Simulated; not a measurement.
# 8 O2 in a periodic box: molecular dynamics, part 2 of 2

The plan is to see how the packed molecules move, order and perhaps react. The start is relaxed first. Runs: 300 steps of 1 fs under a Langevin thermostat at 300 K; 200 steps of 1 fs under a Nosé-Hoover thermostat at 300 K. The molecules were packed at random to 1.256 g/cm³.

DFT PBE+D3(BJ), plane waves, PAW, scalar-relativistic, collinear spin. Earlier steps stand in the parts before.

### Step 7. Frames from the trajectory

Positions (Å) and forces (eV/Å):

```xyz
16
Lattice="6.969 0.000 0.000 0.000 6.969 0.000 0.000 0.000 6.969" Properties=species:S:1:pos:R:3:forces:R:3 pbc="T T T" time_fs=50.0 T=290 dE=0.1940
O     5.967    2.741    5.861   -0.899    0.175    0.785
O     5.052    2.924    6.673    0.874   -0.169   -0.786
O     1.380    2.689    7.990    0.194   -0.442   -0.210
O     1.822    1.671    7.470   -0.193    0.502    0.164
O     5.489    0.908    3.302    0.323    0.790    2.426
O     5.354    0.564    2.176   -0.242   -0.599   -2.421
O     2.580    2.825    4.105   -0.104    0.181    0.088
O     1.839    3.707    4.510    0.170   -0.209   -0.089
O     2.698    6.154    2.605   -1.178    1.387    0.617
O     1.969    7.086    3.000    1.080   -1.478   -0.561
O     3.896    6.674    5.731   -0.267    0.322   -0.987
O     4.167    6.309    6.844    0.239   -0.371    0.917
O     0.864    5.727    6.619   -0.357    0.127   -0.552
O     0.235    5.949    5.588    0.316   -0.082    0.612
O     5.223    4.494    2.887   -1.734   -0.581    0.337
O     6.348    4.831    2.675    1.778    0.447   -0.341
16
Lattice="6.969 0.000 0.000 0.000 6.969 0.000 0.000 0.000 6.969" Properties=species:S:1:pos:R:3:forces:R:3 pbc="T T T" time_fs=100.0 T=277 dE=0.2644
O     5.978    2.618    5.910    0.871    0.010   -0.959
O     5.162    2.616    6.790   -0.892    0.033    0.930
O     1.288    2.725    8.014    1.290   -1.508   -0.391
O     2.079    1.787    7.777   -1.290    1.599    0.291
O     5.507    0.945    3.315   -0.118   -0.378   -0.927
O     5.349    0.450    2.197    0.161    0.573    0.927
O     2.484    3.017    3.915   -0.274    0.425    0.232
O     1.748    3.889    4.361    0.348   -0.402   -0.165
O     2.520    6.443    2.547    1.293   -2.119   -1.888
O     2.015    7.217    3.280   -1.363    1.943    1.904
O     3.755    6.432    5.631   -0.495    0.019   -1.091
O     4.243    6.398    6.728    0.461   -0.080    1.073
O     0.666    5.993    6.495   -0.172    0.048   -0.268
O     0.064    6.168    5.446    0.162   -0.045    0.348
O     5.327    4.197    2.828   -0.793   -0.498    0.146
O     6.332    4.836    2.643    0.811    0.379   -0.163
16
Lattice="6.969 0.000 0.000 0.000 6.969 0.000 0.000 0.000 6.969" Properties=species:S:1:pos:R:3:forces:R:3 pbc="T T T" time_fs=150.0 T=301 dE=0.2917
O     6.141    2.829    5.883   -0.318   -0.067    0.344
O     5.375    2.621    6.816    0.269    0.088   -0.398
O     1.494    3.016    7.873    0.457   -0.821    0.035
O     2.063    1.924    7.922   -0.438    0.920   -0.121
O     5.380    1.082    3.466    0.002   -0.337   -0.745
O     5.371    0.633    2.321    0.055    0.364    0.702
O     2.309    3.069    3.885    0.271   -0.449   -0.241
O     1.821    4.023    4.446   -0.229    0.460    0.289
O     2.523    6.656    2.603    1.099   -1.003   -1.681
O     1.926    7.131    3.515   -1.254    0.906    1.505
O     3.676    6.413    5.384    0.355   -0.074    0.668
O     4.257    6.376    6.462   -0.332   -0.001   -0.411
O     0.540    6.303    6.613   -0.033   -0.012   -0.069
O    -0.021    6.270    5.532    0.089   -0.017    0.124
O     5.416    3.839    2.683    1.405    1.866   -0.080
O     6.188    4.827    2.632   -1.398   -1.824    0.079
16
Lattice="6.969 0.000 0.000 0.000 6.969 0.000 0.000 0.000 6.969" Properties=species:S:1:pos:R:3:forces:R:3 pbc="T T T" time_fs=200.0 T=372 dE=0.2770
O     5.923    2.950    5.891    0.089    0.135   -0.269
O     5.530    2.493    6.945   -0.123   -0.092    0.174
O     1.716    3.254    7.775   -0.209    1.347   -0.399
O     1.889    2.115    8.107    0.211   -1.240    0.268
O     5.271    0.868    3.452   -0.486    0.226    1.955
O     5.568    0.740    2.306    0.535   -0.220   -1.956
O     2.087    3.320    3.865   -0.141    0.473    0.426
O     1.757    4.258    4.584    0.263   -0.631   -0.410
O     2.513    6.790    2.588   -0.423    0.023    0.426
O     1.647    7.057    3.414    0.470   -0.070   -0.520
O     3.805    6.562    5.596   -0.711    0.413   -1.811
O     4.187    6.320    6.697    0.635   -0.464    1.900
O     0.330    6.523    6.723    0.151    0.185    0.743
O     0.181    6.231    5.560   -0.248   -0.128   -0.537
O     5.607    3.701    2.739   -0.139   -0.329    0.014
O     6.025    4.837    2.802    0.125    0.372   -0.005
16
Lattice="6.969 0.000 0.000 0.000 6.969 0.000 0.000 0.000 6.969" Properties=species:S:1:pos:R:3:forces:R:3 pbc="T T T" time_fs=250.0 T=306 dE=0.6648
O     5.771    3.007    6.074    0.366    1.893   -2.207
O     5.617    2.242    6.961   -0.456   -1.768    2.101
O     1.825    3.439    7.666   -0.002    0.089   -0.018
O     1.887    2.252    7.928    0.038   -0.035   -0.022
O     5.226    0.459    3.280   -0.791    0.217    1.078
O     5.927    0.703    2.338    0.562    0.486   -1.038
O     1.806    3.391    3.798   -0.221    2.032    1.613
O     1.685    4.390    4.559    0.428   -2.414   -1.624
O     2.425    6.831    2.673   -0.774   -0.082    0.381
O     1.321    6.778    3.217    1.024    0.163   -0.521
O     3.967    6.507    5.802    0.101   -0.289    0.964
O     4.153    6.142    6.964   -0.174    0.251   -0.927
O     0.337    6.851    6.675    0.031   -0.413   -0.581
O     0.264    6.202    5.635   -0.156    0.504    0.852
O     5.606    3.926    2.725   -0.803   -3.980   -0.544
O     5.838    5.062    2.881    0.826    3.346    0.494
16
Lattice="6.969 0.000 0.000 0.000 6.969 0.000 0.000 0.000 6.969" Properties=species:S:1:pos:R:3:forces:R:3 pbc="T T T" time_fs=300.0 T=286 dE=0.3940
O     5.838    2.821    5.960   -0.232   -0.660    0.643
O     5.577    1.971    6.815   -0.037    0.990   -0.853
O     1.889    3.640    7.568    0.078   -0.975    0.101
O     1.980    2.411    7.583   -0.036    1.009   -0.008
O     5.326    0.580    3.087    0.579    0.790   -0.579
O     6.061    1.192    2.305   -0.645   -0.659    0.808
O     1.635    3.261    3.957    0.039   -0.168   -0.119
O     1.605    4.268    4.637    0.108   -0.109    0.068
O     2.458    6.862    2.682    0.054    0.014   -0.014
O     1.354    6.598    3.122    0.079    0.100   -0.068
O     3.712    6.485    5.982   -0.021   -0.004   -0.020
O     4.106    5.992    7.022    0.013   -0.015    0.007
O     0.410    7.069    6.626    0.246   -0.089    0.108
O     0.167    6.191    5.822   -0.141   -0.063   -0.031
O     5.704    3.880    2.630   -0.253   -1.138   -0.245
O     5.936    5.034    2.872    0.168    0.976    0.202
```

On run 1: Against a set 300 K the second half averages 324 K with a spread of 45 K (in equilibrium 16 atoms would scatter by about 61 K, over a far longer run). Over the second half O atoms stand 0.7 Å (root mean square) from where they began, and the farthest move is 1.5 Å.

### Step 8. Run 2

200 steps of 1 fs under a Nosé-Hoover thermostat at 300 K, starting from the last frame of an earlier run, with new velocities.

input.yaml

```yaml
crystal:
  lattice:
    - [6.968567, 0.0, 0.0]
    - [0.0, 6.968567, 0.0]
    - [0.0, 0.0, 6.968567]
  atoms:
    - { symbol: O, position: [0.83773619, 0.40485982, 0.85531041], spin: 1.0 }
    - { symbol: O, position: [0.80024907, 0.28284186, 0.97795525], spin: 1.0 }
    - { symbol: O, position: [0.27105177, 0.5224051, 1.08601121], spin: 1.0 }
    - { symbol: O, position: [0.28421137, 0.34600319, 1.08814247], spin: 1.0 }
    - { symbol: O, position: [0.76435264, 0.08326656, 0.44305191], spin: 1.0 }
    - { symbol: O, position: [0.86970791, 0.17105821, 0.33075061], spin: 1.0 }
    - { symbol: O, position: [0.23466734, 0.46795919, 0.56784031], spin: 1.0 }
    - { symbol: O, position: [0.23030997, 0.61251592, 0.66539891], spin: 1.0 }
    - { symbol: O, position: [0.35277322, 0.98472952, 0.38485451], spin: 1.0 }
    - { symbol: O, position: [0.19430478, 0.94675802, 0.44806268], spin: 1.0 }
    - { symbol: O, position: [0.53260419, 0.93066692, 0.8583711], spin: 1.0 }
    - { symbol: O, position: [0.589159, 0.85978388, 1.00767015], spin: 1.0 }
    - { symbol: O, position: [0.05880463, 1.01443643, 0.95090256], spin: 1.0 }
    - { symbol: O, position: [0.02400251, 0.88840587, 0.83548639], spin: 1.0 }
    - { symbol: O, position: [0.81854043, 0.55683337, 0.37740897], spin: 1.0 }
    - { symbol: O, position: [0.85178227, 0.72244538, 0.41210174], spin: 1.0 }
magnetization:
  spin_polarized: true
basis:
  ecutwfc: 420.0
kpoints:
  mp_grid: { grid: [1, 1, 1] }
hamiltonian:
  xc: pbe
  dispersion: d3bj
scf:
  occupations: { method: fermi_dirac, width: 0.05 }
  lower_state_search: "off"
  max_iter: 78
md:
  timestep: 1
  n_steps: 200
  ensemble: nvt_nose_hoover
  temperature: 300.0
  initial_velocities: maxwell_boltzmann
  seed: 300461
  nose_hoover: { tau: 10.0, chain_length: 1 }
```

Run with:

```console
$ dft run input.yaml --threads 1 --pin off --max-ram 3072MiB --backend cpu --events-out ev --progress --plain --runs-dir out
```

Log, shortened:

```text
Warning: md: disabling space-group detection — thermal motion breaks the input geometry's symmetry, so no spatial operation reduces the k-mesh or symmetrises the density; time reversal is kept, so that k and −k are solved as one point where they differ and the mesh holds both, and exact [...]
Warning: RAYON_NUM_THREADS=1 ignored (pool sized by the plan → 1); use --threads N
[...]
Pseudopotentials: kind: paw
Pseudopotential: O, paw, valence charge 6, recommended cutoff 420 eV (normal), O.paw
Functional definition: PBE
[...]
Crystal: 16 atoms, lattice volume = 338.400 Å³
[...]
md step     4: t =     4.00 fs  T =   278.5 K  F+E_penalty+E_count = -9039.72581539 eV  E_kin = 0.539926 eV  conserved = -9039.18813475 eV  (8 SCF iters)
[...]
md step     6: t =     6.00 fs  T =   288.1 K  F+E_penalty+E_count = -9039.73969033 eV  E_kin = 0.558519 eV  conserved = -9039.18829350 eV  (8 SCF iters)
[...]
md step     8: t =     8.00 fs  T =   311.0 K  F+E_penalty+E_count = -9039.77808970 eV  E_kin = 0.603071 eV  conserved = -9039.18895355 eV  (8 SCF iters)
md step     9: t =     9.00 fs  T =   320.9 K  F+E_penalty+E_count = -9039.79431621 eV  E_kin = 0.622207 eV  conserved = -9039.18921440 eV  (9 SCF iters)
```

### Step 9. More of the same log: dynamics from the last frame of the run before

The log, continued, shortened:

```text
md step    10: t =    10.00 fs  T =   326.3 K  F+E_penalty+E_count = -9039.80255700 eV  E_kin = 0.632747 eV  conserved = -9039.18930985 eV  (9 SCF iters)
[...]
md step    27: t =    27.00 fs  T =   291.1 K  F+E_penalty+E_count = -9039.80340323 eV  E_kin = 0.564466 eV  conserved = -9039.18818875 eV  (8 SCF iters)
[...]
  atom   4  O     -0.07000326     0.06849673    -0.04246952
  atom   5  O     -0.41823926    -0.22976841    -0.96245495
  atom   6  O      0.55116578     0.41670705     0.91448864
  atom   7  O      1.25093221     1.04876495    -0.94654575
  atom   8  O     -1.23319525    -0.76872714     1.14549392
[...]
--- MD trajectory: 200 steps, t = 0.0 → 200.0 fs ---
  final state: T = 297.3 K   F+E_penalty+E_count = -9039.69876344 eV   E_kin = 0.576474 eV
  conserved energy: peak-to-peak 1.767e-3 eV (1.104e-4 eV/atom) over 200.0 fs
```

Run time: 10 min. Hardware: 1 thread of Arm Neoverse V2, shared host; peak memory 0.43 GiB.

### Step 10. Frames and traces

One step in 15; energies are changes from step 0; msd is the mean square displacement from the start, the centre of mass held:

| time (fs) | T (K) | potential energy change (meV/atom) | conserved energy change (meV/atom) | msd O (Å²) |
| --- | --- | --- | --- | --- |
| 0.0 | 300 | 0.0 | 0.00 | 0.000 |
| 15.0 | 305 | 0.6 | 0.07 | 0.009 |
| 30.0 | 308 | -5.5 | 0.01 | 0.036 |
| 45.0 | 284 | -8.3 | 0.02 | 0.078 |
| 60.0 | 302 | -10.0 | 0.05 | 0.134 |
| 75.0 | 313 | -13.9 | 0.00 | 0.205 |
| 90.0 | 274 | -10.8 | 0.05 | 0.287 |
| 105.0 | 314 | -11.9 | 0.03 | 0.377 |
| 120.0 | 311 | -11.9 | 0.01 | 0.476 |
| 135.0 | 271 | -7.4 | 0.07 | 0.581 |
| 150.0 | 323 | -9.1 | 0.01 | 0.684 |
| 165.0 | 297 | -4.7 | 0.05 | 0.789 |
| 180.0 | 279 | -0.4 | 0.07 | 0.895 |
| 195.0 | 333 | -0.4 | 0.02 | 0.993 |
| 200.0 | 297 | 4.5 | 0.11 | 1.026 |

time (fs), T (K) and a bar:
```
      0.0        300 ############
      9.0        321 ##############################
     17.0        311 #####################
     26.0        291 ####
     35.0        287 
     43.0        295 #######
     52.0        306 #################
     61.0        308 ###################
     70.0        289 ##
     78.0        295 #######
     87.0        294 ######
     96.0        309 ####################
    104.0        305 ################
    113.0        292 ####
    122.0        293 ######
    130.0        299 ###########
    139.0        304 ###############
    148.0        307 ##################
    157.0        291 ####
    165.0        297 #########
    174.0        296 ########
    183.0        309 ####################
    191.0        308 ###################
    200.0        297 #########
```

Pair distribution over the second half of the run:

| r (Å) | g O–O |
| --- | --- |
| 0.68 | 0.00 |
| 0.84 | 0.00 |
| 1.00 | 0.00 |
| 1.16 | 4.05 |
| 1.32 | 3.33 |
| 1.48 | 0.00 |
| 1.64 | 0.00 |
| 1.80 | 0.00 |
| 1.96 | 0.00 |
| 2.12 | 0.00 |
| 2.28 | 0.00 |
| 2.44 | 0.01 |
| 2.60 | 0.24 |
| 2.76 | 0.58 |
| 2.92 | 0.86 |
| 3.08 | 1.29 |
| 3.24 | 1.32 |
| 3.40 | 1.74 |

First peaks of g(r) (not always the tallest), and, where a minimum follows, the mean number of second-named atoms round a first-named one up to the next minimum:

| pair | peak (Å) | height | minimum (Å) | neighbours |
| --- | --- | --- | --- | --- |
| O–O | 1.24 | 7.0 | 1.40 | 1.0 |

### Step 11. Snapshots as a file

Extended XYZ, with forces in eV/Å:

```xyz
16
Lattice="6.969 0.000 0.000 0.000 6.969 0.000 0.000 0.000 6.969" Properties=species:S:1:pos:R:3:forces:R:3 pbc="T T T" time_fs=33.0 T=305 dE=-0.1089
O     6.041    2.755    6.132    0.536    0.684   -0.525
O     5.360    1.962    6.730   -0.642   -0.490    0.229
O     1.942    3.710    7.462   -0.048    0.991    0.201
O     2.004    2.508    7.419    0.087   -0.968   -0.017
O     5.414    0.725    3.144   -0.557   -0.207    1.089
O     5.913    1.176    2.147    0.480    0.323   -0.808
O     1.855    3.234    3.757   -0.117    0.369    0.462
O     1.603    3.966    4.709    0.179   -0.445   -0.618
O     2.314    6.863    2.646    0.109    0.018   -0.035
O     1.225    6.702    3.166    0.096    0.009    0.009
O     3.687    6.530    6.035   -0.008   -0.029   -0.069
O     4.062    5.918    7.017    0.034   -0.012    0.036
O     0.707    6.973    6.654   -0.101   -0.201   -0.136
O     0.159    6.210    5.873    0.032    0.149    0.199
O     5.680    3.903    2.831    0.074    0.857    0.077
O     5.791    5.123    2.950   -0.155   -1.048   -0.095
16
Lattice="6.969 0.000 0.000 0.000 6.969 0.000 0.000 0.000 6.969" Properties=species:S:1:pos:R:3:forces:R:3 pbc="T T T" time_fs=67.0 T=305 dE=-0.1793
O     6.189    2.692    6.283   -1.362   -0.725    0.227
O     5.123    2.084    6.480    1.294    0.833   -0.326
O     1.989    3.797    7.463    0.010   -0.775   -0.026
O     2.053    2.583    7.288    0.014    0.722    0.219
O     5.443    0.989    3.277    0.315    0.158   -1.251
O     5.779    1.099    2.090   -0.413   -0.139    1.316
O     2.053    3.226    3.595    0.365   -0.369   -0.968
O     1.647    3.620    4.657   -0.337    0.395    0.811
O     2.244    6.872    2.594   -0.863   -0.055    0.528
O     1.175    6.808    3.207    1.051    0.038   -0.521
O     3.674    6.539    6.062    0.243   -0.316    0.291
O     4.036    5.856    7.011   -0.089    0.277   -0.346
O     0.962    6.816    6.659    0.025    0.082    0.147
O     0.125    6.258    5.979   -0.204   -0.117   -0.105
O     5.653    3.904    3.007    0.013   -0.550   -0.009
O     5.614    5.114    3.016   -0.063    0.540    0.012
16
Lattice="6.969 0.000 0.000 0.000 6.969 0.000 0.000 0.000 6.969" Properties=species:S:1:pos:R:3:forces:R:3 pbc="T T T" time_fs=100.0 T=304 dE=-0.1895
O     6.166    2.578    6.433    1.197    0.284    0.272
O     5.022    2.325    6.169   -1.214   -0.222   -0.259
O     2.015    3.834    7.515   -0.115    0.595    0.136
O     2.127    2.663    7.238    0.078   -0.692   -0.029
O     5.463    1.265    3.326   -0.177    0.068    1.180
O     5.600    1.004    2.162    0.098   -0.231   -1.209
O     2.243    3.212    3.425   -0.563    0.107    1.159
O     1.700    3.318    4.532    0.570   -0.084   -1.219
O     2.204    6.881    2.553    1.056   -0.024   -0.694
O     1.221    6.897    3.243   -0.938    0.002    0.721
O     3.735    6.504    6.054    0.035    0.289   -0.510
O     4.040    5.820    7.004    0.211   -0.286    0.445
O     1.105    6.647    6.664   -0.435   -0.063   -0.137
O     0.073    6.305    6.105    0.205    0.075    0.146
O     5.624    3.899    3.167   -0.077    0.592   -0.032
O     5.421    5.104    3.082    0.069   -0.409    0.031
16
Lattice="6.969 0.000 0.000 0.000 6.969 0.000 0.000 0.000 6.969" Properties=species:S:1:pos:R:3:forces:R:3 pbc="T T T" time_fs=133.0 T=276 dE=-0.1330
O     6.037    2.452    6.560   -1.310    0.257   -0.878
O     5.008    2.627    5.884    1.310   -0.208    0.993
O     2.005    3.862    7.564    0.034   -0.598   -0.227
O     2.217    2.693    7.258   -0.114    0.487    0.190
O     5.463    1.423    3.363   -0.095   -0.800   -1.081
O     5.386    0.927    2.233    0.069    0.524    1.004
O     2.415    3.195    3.306    0.749    0.195   -1.111
O     1.784    3.024    4.310   -0.745   -0.176    1.225
O     2.225    6.884    2.499   -1.077    0.099    0.990
O     1.288    6.979    3.307    1.123   -0.148   -0.965
O     3.900    6.457    5.992    0.182   -0.357    0.530
O     4.090    5.795    7.008   -0.060    0.393   -0.564
O     1.130    6.484    6.663    0.218    0.102    0.075
O    -0.001    6.350    6.245   -0.322   -0.057   -0.126
O     5.596    3.984    3.329    0.119   -0.058   -0.025
O     5.214    5.122    3.150   -0.083    0.346   -0.031
16
Lattice="6.969 0.000 0.000 0.000 6.969 0.000 0.000 0.000 6.969" Properties=species:S:1:pos:R:3:forces:R:3 pbc="T T T" time_fs=167.0 T=282 dE=-0.0464
O     5.757    2.359    6.598    0.827   -0.733    1.111
O     5.131    2.938    5.758   -0.838    0.700   -0.874
O     1.952    3.839    7.556   -0.100    0.072   -0.068
O     2.304    2.700    7.318    0.036   -0.193   -0.050
O     5.444    1.368    3.364    0.263    0.300    0.969
O     5.153    0.897    2.296   -0.225   -0.322   -1.053
O     2.613    3.176    3.220   -0.962   -0.580    1.291
O     1.868    2.727    4.107    0.983    0.711   -1.064
O     2.232    6.883    2.495    1.483   -0.287   -1.490
O     1.406    7.031    3.338   -1.536    0.098    1.476
O     4.136    6.392    5.931   -0.113    0.438   -0.749
O     4.167    5.806    6.985   -0.031   -0.408    0.774
O     1.102    6.354    6.639   -0.327    0.105   -0.121
O    -0.094    6.385    6.385    0.453   -0.018    0.045
O     5.596    4.188    3.455    0.178   -0.059   -0.140
O     4.989    5.215    3.225   -0.090    0.176   -0.056
16
Lattice="6.969 0.000 0.000 0.000 6.969 0.000 0.000 0.000 6.969" Properties=species:S:1:pos:R:3:forces:R:3 pbc="T T T" time_fs=200.0 T=297 dE=0.0722
O     5.447    2.295    6.619   -0.207    1.278   -1.122
O     5.271    3.214    5.797    0.247   -1.357    1.259
O     1.859    3.764    7.484    0.019   -0.191   -0.039
O     2.388    2.672    7.369   -0.070    0.069   -0.043
O     5.427    1.221    3.383   -0.418   -0.230   -0.963
O     4.932    0.933    2.290    0.551    0.417    0.914
O     2.790    3.141    3.261    1.251    1.049   -0.947
O     2.004    2.524    3.910   -1.233   -0.769    1.145
O     2.280    6.858    2.462   -1.450    0.147    1.530
O     1.452    6.973    3.392    1.258   -0.503   -1.565
O     4.323    6.337    5.865   -0.343   -0.373    0.888
O     4.212    5.824    6.979   -0.052    0.402   -0.796
O     1.084    6.282    6.581    0.533    0.049   -0.011
O    -0.118    6.416    6.517   -0.206    0.073   -0.021
O     5.647    4.489    3.471   -0.337    0.428   -0.228
O     4.759    5.314    3.290    0.456   -0.486   -0.004
```

On run 2: Against a set 300 K the second half averages 301 K with a spread of 15 K (in equilibrium 16 atoms would scatter by about 63 K, over a far longer run). A thermostat time of 10 fs is as short as the fastest vibrations or shorter, so the thermostat can drive swings of its own. The conserved energy strays from its start by at most 0.11 meV/atom, 0.3 % of the mean kinetic energy, so a step of 1 fs is short enough over this time. Over the second half O atoms stand 0.8 Å (root mean square) from where they began, and the farthest move is 1.9 Å.

### Step 12. What came out

This closing draws on all 2 parts.

| quantity | value |
| --- | --- |
| relaxation of the start | 9 moves, 1.581 eV lower |
| run 1: length | 300 steps of 1 fs |
| run 1: temperature, first and last step | 281 and 286 K |
| run 1: temperature, second half | mean 324 K, from 225 to 468 K |
| run 1: potential energy, second half | +27 meV/atom from this run's first step |
| run 1: mean square displacement, second half | O 0.456 Å² |
| run 2: length | 200 steps of 1 fs |
| run 2: temperature, first and last step | 300 and 297 K |
| run 2: temperature, second half | mean 301 K, from 267 to 334 K |
| run 2: potential energy, second half | -6 meV/atom from this run's first step |
| run 2: largest change of the conserved energy | 0.11 meV/atom |
| run 2: mean square displacement, second half | O 0.685 Å² |

What this shows: Mean temperatures of the second halves: 324 K, 301 K. In the last run: over the second half O atoms stand 0.8 Å (root mean square) from where they began, and the farthest move is 1.9 Å. A run of 200 fs with 16 atoms shows the motion but fixes no equilibrium value.
